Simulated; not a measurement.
**A Si vacancy and N started on a Si site in diamond Si, 63 atoms, charge −1**

How high is the barrier for this jump? The start is relaxed, a band joins it to the far end, and PBEsol and HSE06 are the levels used.

Program: an electronic-structure code, PAW, plane waves. These are calculated values, not measurements.

### Step 1. Starting point

63 atoms (62 Si, 1 N); a = 10.866 Å, b = 10.866 Å, c = 10.866 Å, α = 90.00°, β = 90.00°, γ = 90.00°. All atoms were shaken off their sites by about 0.02 Å along each axis. Defect site 1: (0.500, 0.500, 0.500). Defect site 2: (0.625, 0.625, 0.625).

Steps to follow: (2) PBEsol relaxation at the single k point (¼, ¼, ¼), on 1 × NVIDIA H100 80GB HBM3 with 4 threads of AMD EPYC 7R13; (3) HSE06 single point at the single k point (¼, ¼, ¼), on 1 × NVIDIA H100 80GB HBM3 with 4 threads of AMD EPYC 7R13; (4) PBEsol band at the single k point (¼, ¼, ¼), on 1 × NVIDIA H100 80GB HBM3 with 4 threads of AMD EPYC 7R13; (5) HSE06 single point at the single k point (¼, ¼, ¼), on 1 × NVIDIA H100 80GB HBM3 with 4 threads of AMD EPYC 7R13.

### Step 2. Relaxing the atoms with PBEsol

File in.yaml:

```yaml
crystal:
  lattice:
    - [10.865579, 0.000000, 0.000000]
    - [0.000000, 10.865579, 0.000000]
    - [0.000000, 0.000000, 10.865579]
  atoms:
    - { symbol: Si, position: [0.005539, 0.000462, 0.998135] }
    - { symbol: Si, position: [0.002071, 0.996875, 0.500546] }
    - { symbol: Si, position: [0.003325, 0.501231, 0.000373] }
    - { symbol: Si, position: [0.996717, 0.500300, 0.499288] }
    - { symbol: Si, position: [0.498257, 0.001510, 0.997956] }
    - { symbol: Si, position: [0.501408, 0.998735, 0.498962] }
    - { symbol: Si, position: [0.502520, 0.499696, 0.000886] }
    - { symbol: Si, position: [0.122326, 0.123196, 0.125378] }
    - { symbol: Si, position: [0.122050, 0.125187, 0.625796] }
    - { symbol: Si, position: [0.123607, 0.624012, 0.126170] }
    - { symbol: Si, position: [0.124449, 0.627332, 0.626771] }
    - { symbol: Si, position: [0.618846, 0.123635, 0.125128] }
    - { symbol: Si, position: [0.622787, 0.127056, 0.626723] }
    - { symbol: Si, position: [0.624095, 0.623339, 0.123704] }
    - { symbol: Si, position: [0.249346, 0.246133, 0.998763] }
    - { symbol: Si, position: [0.249526, 0.253429, 0.500561] }
    - { symbol: Si, position: [0.249097, 0.751769, 0.998089] }
    - { symbol: Si, position: [0.248804, 0.748200, 0.500208] }
    - { symbol: Si, position: [0.750562, 0.251509, 0.001978] }
    - { symbol: Si, position: [0.748104, 0.252028, 0.499245] }
    - { symbol: Si, position: [0.749148, 0.748265, 0.000817] }
    - { symbol: Si, position: [0.749784, 0.750901, 0.502388] }
    - { symbol: Si, position: [0.371803, 0.374534, 0.128246] }
    - { symbol: Si, position: [0.375587, 0.375250, 0.626684] }
    - { symbol: Si, position: [0.376241, 0.874458, 0.124678] }
    - { symbol: Si, position: [0.373049, 0.871057, 0.628052] }
    - { symbol: Si, position: [0.875395, 0.376399, 0.126330] }
    - { symbol: Si, position: [0.873767, 0.373944, 0.626554] }
    - { symbol: Si, position: [0.873477, 0.878350, 0.127239] }
    - { symbol: Si, position: [0.873996, 0.873257, 0.624705] }
    - { symbol: Si, position: [0.251231, 0.000115, 0.248294] }
    - { symbol: Si, position: [0.249452, 0.003017, 0.749857] }
    - { symbol: Si, position: [0.249967, 0.499797, 0.251394] }
    - { symbol: Si, position: [0.248553, 0.501678, 0.750984] }
    - { symbol: Si, position: [0.749692, 0.998972, 0.250929] }
    - { symbol: Si, position: [0.747232, 0.996636, 0.751699] }
    - { symbol: Si, position: [0.750032, 0.500423, 0.250160] }
    - { symbol: Si, position: [0.749945, 0.500387, 0.748080] }
    - { symbol: Si, position: [0.374937, 0.122924, 0.375189] }
    - { symbol: Si, position: [0.374000, 0.129072, 0.876694] }
    - { symbol: Si, position: [0.373842, 0.624092, 0.374808] }
    - { symbol: Si, position: [0.377005, 0.624841, 0.873894] }
    - { symbol: Si, position: [0.876652, 0.123080, 0.371378] }
    - { symbol: Si, position: [0.873619, 0.123715, 0.873528] }
    - { symbol: Si, position: [0.876280, 0.627270, 0.375289] }
    - { symbol: Si, position: [0.876134, 0.621113, 0.878003] }
    - { symbol: Si, position: [0.000185, 0.249120, 0.252530] }
    - { symbol: Si, position: [0.000994, 0.251149, 0.746596] }
    - { symbol: Si, position: [0.001291, 0.749702, 0.249955] }
    - { symbol: Si, position: [0.004054, 0.749670, 0.752931] }
    - { symbol: Si, position: [0.500109, 0.248679, 0.249844] }
    - { symbol: Si, position: [0.499153, 0.250815, 0.749691] }
    - { symbol: Si, position: [0.498349, 0.750724, 0.251886] }
    - { symbol: Si, position: [0.501125, 0.746789, 0.752107] }
    - { symbol: Si, position: [0.125875, 0.375106, 0.380254] }
    - { symbol: Si, position: [0.123547, 0.374408, 0.874937] }
    - { symbol: Si, position: [0.123938, 0.873703, 0.380682] }
    - { symbol: Si, position: [0.124241, 0.877783, 0.875407] }
    - { symbol: Si, position: [0.626073, 0.375398, 0.376516] }
    - { symbol: Si, position: [0.626251, 0.372431, 0.873775] }
    - { symbol: Si, position: [0.626113, 0.874918, 0.373366] }
    - { symbol: Si, position: [0.624706, 0.877187, 0.876009] }
    - { symbol: N, position: [0.628656, 0.623503, 0.624707] }
  symmetry: { detect: false }
kpoints:
  mp_grid: { grid: [1, 1, 1], shift: [0.25, 0.25, 0.25] }
hamiltonian:
  xc: pbesol
total_charge: -1
scf:
  occupations: { method: fermi_dirac, width: 0.01 }
relax:
  f_tol: 0.03
  max_steps: 80
  escape_saddle: false
  adjacent_minimum: "off"
output:
  forces: true
  eigenvalues: true
  populations: true
  charged_corrections: { epsilon: 11.7 }
```

Command:

```sh
$ dft run in.yaml --threads 4 --pin off --max-ram 42750MiB --runs-dir r --events-out ev --progress --plain --backend cuda --devices 0, --max-vram 37GiB
```

Further steps of the session: HSE06 on the final geometry; Nudged elastic band for the jump; HSE06 single point.

What does the calculation give? Wanted: for each run, top filled to lowest empty.

**Answer**, as computed:

| level | time | top filled to lowest empty (eV) |
| --- | --- | --- |
| PBEsol, relaxation | 14 s (GPU) | 0.35 |
| HSE06 | 18 s (GPU) | 0.75 |
| HSE06, at the band's top | 19 s (GPU) | 1.26 |

```
                   quantity                              value
                 relaxation  11 recorded steps, 3.71 eV gained
              largest shift                       0.56 Å (N63)
barrier forwards, backwards                      2.10, 2.10 eV
                       jump                        N by 3.47 Å
            band iterations                                 20
    top less start by HSE06                            2.57 eV
```

**In words.** The relaxation lowers the energy by 3.71 eV; the largest shift is 0.56 Å (N63). The PBEsol barrier is 2.10 eV forwards and 2.10 eV back, about 81 times kT at 300 K, without charge corrections. The cell's size and k points aren't converged for it. The program's check left the order of the top open. On the same two geometries HSE06 gives 2.57 eV. At the same k points, PBEsol gives a spacing 0.41 eV smaller than the 0.75 eV of HSE06. In a defect cell this spacing can involve defect levels, so it need not be the gap.
